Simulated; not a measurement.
# HfGe3: the cost of one run

Program: an electronic-structure code. Level of theory: DFT PBE, scalar-relativistic, plane waves, PAW. These are calculated values, not measurements.

## 1. Starting point

The structure is hexagonal, space group P6_3/mmc (No. 194). The conventional cell has a = 4.328 Å, b = 4.328 Å, c = 7.811 Å, α = 90.00°, β = 90.00°, γ = 120.00°. Hf (site symmetry -6m2) is surrounded by 11 Ge at 2.50 to 2.78 Å. Around Ge (site symmetry 3m) lie 7 Ge at 2.46 to 2.89 Å and 4 Hf at 2.68 to 2.78 Å. Ge (site symmetry -6m2) is surrounded by 3 Hf at 2.50 Å and 6 Ge at 2.78 Å.

Coordinates:

```cif
data_structure
_symmetry_space_group_name_H-M 'P 1'
_symmetry_Int_Tables_number 1
_cell_length_a 4.3282
_cell_length_b 4.3282
_cell_length_c 7.8108
_cell_angle_alpha 90.000
_cell_angle_beta 90.000
_cell_angle_gamma 120.000
_cell_volume 126.72
loop_
_atom_site_label
_atom_site_type_symbol
_atom_site_fract_x
_atom_site_fract_y
_atom_site_fract_z
_atom_site_occupancy
Hf1 Hf 0.66667 0.33333 0.75000 1
Hf2 Hf 0.33333 0.66667 0.25000 1
Ge1 Ge 0.66667 0.33333 0.40732 1
Ge2 Ge 0.33333 0.66667 0.59268 1
Ge3 Ge 0.66667 0.33333 0.09268 1
Ge4 Ge 0.33333 0.66667 0.90732 1
Ge5 Ge 0.00000 0.00000 0.75000 1
Ge6 Ge 0.00000 0.00000 0.25000 1
```

Recipe of the guess: species swapped into a database cell of YH3 (P6_3/mmc, No. 194), with Hf on the Y sites and Ge on the H sites. The dimensions are guesses.

## 2. Probe: one point on a coarse mesh

Contents of input.yaml:

```yaml
crystal:
  lattice:
    - [4.32819214, 0.0, 0.0]
    - [-2.16409607, 3.74832434, 0.0]
    - [0.0, 0.0, 7.81083866]
  atoms:
    - { symbol: Hf, position: [0.66666667, 0.33333333, 0.75] }
    - { symbol: Hf, position: [0.33333333, 0.66666667, 0.25] }
    - { symbol: Ge, position: [0.66666667, 0.33333333, 0.40731749] }
    - { symbol: Ge, position: [0.33333333, 0.66666667, 0.59268251] }
    - { symbol: Ge, position: [0.66666667, 0.33333333, 0.09268251] }
    - { symbol: Ge, position: [0.33333333, 0.66666667, 0.90731749] }
    - { symbol: Ge, position: [0.0, 0.0, 0.75] }
    - { symbol: Ge, position: [0.0, 0.0, 0.25] }
basis:
  ecutwfc: 420
kpoints:
  mp_grid: { grid: [6, 6, 2] }
hamiltonian:
  xc: pbe
scf:
  occupations: { method: gaussian, width: 0.1 }
  lower_state_search: "off"
output:
  forces: true
  stress: true
  eigenvalues: true
```

On the command line:

```
$ dft run input.yaml --threads 1 --pin off --max-ram 2560MiB --backend cpu --events-out ev --progress --plain --runs-dir out
```

Q: Estimate wall time and peak memory on 1 thread of Intel Xeon at 2.50GHz (Skylake/Cascade Lake), shared host.

About 20 s, with a peak of 0.49 GiB.
